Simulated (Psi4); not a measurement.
# C2H6Zn (SMILES [CH3][Zn][CH3]), step by step

We compute a series of 15 runs (CAM-B3LYP/def2-SVP, UCAM-B3LYP/def2-SVP) of C2H6Zn and its partners. 

Program for the calculation: Psi4 1.11.

### Step 1. Starting point

C2H6Zn has 9 atoms, charge 0, and is taken as a singlet. SMILES: `[CH3][Zn][CH3]`. The shape is that of a PBE0-D4/def2-TZVP optimisation.

Bond lengths: C1–Zn2 1.943 Å, Zn2–C3 1.943 Å, C1–H4 1.093 Å, C1–H5 1.093 Å, C1–H6 1.093 Å, C3–H7 1.093 Å, C3–H8 1.093 Å, C3–H9 1.093 Å. Some angles: C1–Zn2–C3 180.0°, Zn2–C1–H4 111.1°, Zn2–C1–H5 111.1°, Zn2–C1–H6 111.1°, Zn2–C3–H7 111.1°, Zn2–C3–H8 111.1°, Zn2–C3–H9 111.1°, H4–C1–H5 107.8°, H4–C1–H6 107.8°, H5–C1–H6 107.8°.

### Step 2. The energy at CAM-B3LYP/def2-SVP (density fitting) (run 1)

Contents of c2h6zn.xyz:

```xyz
9
C2H6Zn
C     -0.934300     1.300600    -1.087000
Zn     0.010100    -0.005000    -0.002000
C      0.954000    -1.310800     1.083200
H     -1.806900     0.853700    -1.571000
H     -0.287700     1.703200    -1.871400
H     -1.283400     2.139700    -0.479300
H      0.467300    -2.288700     1.035600
H      1.985500    -1.434900     0.742600
H      0.983900    -1.004000     2.132200
```

Contents of job.py:

```python
import psi4

psi4.set_memory('1600 MB')
psi4.set_num_threads(1)
psi4.set_output_file('psi4.out', False)

with open('c2h6zn.xyz') as f:
    atoms = ''.join(f.readlines()[2:])
molecule = psi4.geometry('0 1\n' + atoms + 'symmetry c1')

psi4.set_options(dict(basis='def2-SVP'))

energy_value = psi4.energy('cam-b3lyp')
print(f'cam-b3lyp energy: {energy_value:.10f} Eh')
```

Command:

```
$ python job.py
```

psi4.out, shortened:

```text
[...]
  Running in c1 symmetry.
[...]
  Nuclear repulsion =  164.854528603375968
[...]
  Multiplicity = 1
[...]
  Nalpha       = 24
  Nbeta        = 24
[...]
    Number of basis functions: 89
[...]
   @DF-RKS iter   1: -1857.07096271884939   -1.83480e+00   2.56430e-02 ADIIS/DIIS
[...]
   @DF-RKS iter   9: -1858.94882784838728   -1.67965e-08   5.41941e-07 DIIS
[...]
    Orbital Energies [Eh]
    ---------------------
    Doubly Occupied:
       1A   -347.336466     2A    -42.293265     3A    -37.287975
       4A    -37.287975     5A    -37.286461     6A    -10.221780
       7A    -10.221720     8A     -4.887016     9A     -3.281518
      10A     -3.281518    11A     -3.277095    12A     -0.739160
      13A     -0.727730    14A     -0.559681    15A     -0.559681
      16A     -0.558450    17A     -0.556220    18A     -0.556219
      19A     -0.443387    20A     -0.443374    21A     -0.431626
      22A     -0.431613    23A     -0.373073    24A     -0.305713
[...]
  @DF-RKS Final Energy: -1858.94882784838728
   => Energetics <=
    Nuclear Repulsion Energy =            164.8545286033759680
    One-Electron Energy =               -2916.2786392895886820
    Two-Electron Energy =                 957.2824559400733051
    DFT Exchange-Correlation Energy =     -64.8071731022478730
    Empirical Dispersion Energy =           0.0000000000000000
    VV10 Nonlocal Energy =                  0.0000000000000000
    Total Energy =                      -1858.9488278483872818
[...]
 Multipole Moments:
 ------------------------------------------------------------------------------------
     Multipole            Electronic (a.u.)      Nuclear  (a.u.)        Total (a.u.)
 ------------------------------------------------------------------------------------
 L = 1.  Multiply by 2.5417464519 to convert [e a0] to [Debye]
 Dipole X            :          0.0017580           -0.0016201            0.0001378
 Dipole Y            :          0.0009368           -0.0008681            0.0000687
 Dipole Z            :         -0.0006687            0.0005930           -0.0000757
 Magnitude           :                                                    0.0001716
[...]
```

The script printed:

```text
cam-b3lyp energy: -1858.9488278484 Eh
```

It took 16 s on 1 thread of AMD EPYC 7R43 (Zen 3), shared host; peak memory 0.63 GiB.

### Step 3. The distorted shape: the energy at CAM-B3LYP/def2-SVP (density fitting) (run 2)

Contents of input.inp:

```
memory 1600 MB

molecule {
  C     -0.837330     1.360977    -1.204636
  Zn     0.107070     0.055377    -0.119636
  C      1.050970    -1.250423     0.965564
  H     -1.709930     0.914077    -1.688636
  H     -0.287700     1.703200    -1.871400
  H     -1.186430     2.200077    -0.596936
  H      0.564270    -2.228323     0.917964
  H      2.082470    -1.374523     0.624964
  H      1.080870    -0.943623     2.014564
  units angstrom
  symmetry c1
}

set {
  basis def2-SVP
}

result = energy("cam-b3lyp")
```

Command:

```
$ psi4 input.inp input.out -n 1
```

input.out, shortened:

```text
[...]
  Running in c1 symmetry.
[...]
  Nuclear repulsion =  165.722875553161373
[...]
  Multiplicity = 1
[...]
  Nalpha       = 24
  Nbeta        = 24
[...]
    Number of basis functions: 89
[...]
   @DF-RKS iter   1: -1857.04944310710925   -1.77388e+00   2.56530e-02 DIIS/ADIIS
[...]
   @DF-RKS iter  10: -1858.92317868819396   -6.14341e-09   1.71053e-07 DIIS
[...]
    Orbital Energies [Eh]
    ---------------------
    Doubly Occupied:
       1A   -347.335908     2A    -42.292721     3A    -37.287432
       4A    -37.287430     5A    -37.285912     6A    -10.221243
       7A    -10.205809     8A     -4.886486     9A     -3.281004
      10A     -3.280990    11A     -3.276550    12A     -0.752855
      13A     -0.731692    14A     -0.560148    15A     -0.559138
      16A     -0.558402    17A     -0.555718    18A     -0.555717
      19A     -0.459769    20A     -0.442670    21A     -0.435522
      22A     -0.430893    23A     -0.373253    24A     -0.305432
[...]
  @DF-RKS Final Energy: -1858.92317868819396
   => Energetics <=
    Nuclear Repulsion Energy =            165.7228755531613729
    One-Electron Energy =               -2917.9027856692332534
    Two-Electron Energy =                 958.1146163586043940
    DFT Exchange-Correlation Energy =     -64.8578849307264704
    Empirical Dispersion Energy =           0.0000000000000000
    VV10 Nonlocal Energy =                  0.0000000000000000
    Total Energy =                      -1858.9231786881937296
[...]
 Multipole Moments:
 ------------------------------------------------------------------------------------
     Multipole            Electronic (a.u.)      Nuclear  (a.u.)        Total (a.u.)
 ------------------------------------------------------------------------------------
 L = 1.  Multiply by 2.5417464519 to convert [e a0] to [Debye]
 Dipole X            :          0.0997733           -0.0905379            0.0092354
 Dipole Y            :          0.0714426           -0.0562315            0.0152111
 Dipole Z            :         -0.1307380            0.1084607           -0.0222773
 Magnitude           :                                                    0.0285123
[...]
```

It took 17 s on 1 thread of AMD EPYC 7R43 (Zen 3), shared host; peak memory 0.63 GiB.

### Step 4. The distorted shape: the energy at CAM-B3LYP/def2-SVP (density fitting) (run 3)

Contents of job.dat:

```
memory 1600 MB

molecule molecule1 {
  0 1
  C     -1.031303     1.240202    -0.969324
  Zn    -0.086903    -0.065398     0.115676
  C      0.856997    -1.371198     1.200876
  H     -1.903903     0.793302    -1.453324
  H     -0.287700     1.703200    -1.871400
  H     -1.380403     2.079302    -0.361624
  H      0.370297    -2.349098     1.153276
  H      1.888497    -1.495298     0.860276
  H      0.886897    -1.064398     2.249876
  units angstrom
  symmetry c1
}

set globals {
  basis def2-SVP
}

result, w = energy('cam-b3lyp', return_wfn=True)
```

Command:

```
$ psi4 -n 1 job.dat job.out
```

job.out, shortened:

```text
[...]
  Running in c1 symmetry.
[...]
  Nuclear repulsion =  164.136830729146311
[...]
  Multiplicity = 1
[...]
  Nalpha       = 24
  Nbeta        = 24
[...]
    Number of basis functions: 89
[...]
   @DF-RKS iter   1: -1857.04585874519034   -1.87283e+00   2.56645e-02 DIIS/ADIIS
[...]
   @DF-RKS iter  10: -1858.93769594956939   -1.01604e-08   1.89321e-07 DIIS
[...]
    Orbital Energies [Eh]
    ---------------------
    Doubly Occupied:
       1A   -347.337573     2A    -42.294343     3A    -37.289061
       4A    -37.289052     5A    -37.287544     6A    -10.236636
       7A    -10.222604     8A     -4.888081     9A     -3.282579
      10A     -3.282570    11A     -3.278175    12A     -0.736750
      13A     -0.720115    14A     -0.560756    15A     -0.560358
      16A     -0.558818    17A     -0.557249    18A     -0.557238
      19A     -0.444825    20A     -0.439585    21A     -0.432979
      22A     -0.415765    23A     -0.372870    24A     -0.306578
[...]
  @DF-RKS Final Energy: -1858.93769594956939
   => Energetics <=
    Nuclear Repulsion Energy =            164.1368307291463111
    One-Electron Energy =               -2914.8403447339151171
    Two-Electron Energy =                 956.5341662954197091
    DFT Exchange-Correlation Energy =     -64.7683482402200212
    Empirical Dispersion Energy =           0.0000000000000000
    VV10 Nonlocal Energy =                  0.0000000000000000
    Total Energy =                      -1858.9376959495691608
[...]
 Multipole Moments:
 ------------------------------------------------------------------------------------
     Multipole            Electronic (a.u.)      Nuclear  (a.u.)        Total (a.u.)
 ------------------------------------------------------------------------------------
 L = 1.  Multiply by 2.5417464519 to convert [e a0] to [Debye]
 Dipole X            :         -0.1094699            0.0873279           -0.0221420
 Dipole Y            :         -0.0813754            0.0545145           -0.0268609
 Dipole Z            :          0.1496331           -0.1073113            0.0423218
 Magnitude           :                                                    0.0547988
[...]
```

Run time: 17 s. Hardware: 1 thread of AMD EPYC 7R43 (Zen 3), shared host; peak memory 0.65 GiB.

Runs 4 to 14 aren't shown in full; the table further down has their settings and results.

[end of part 1 of 2]
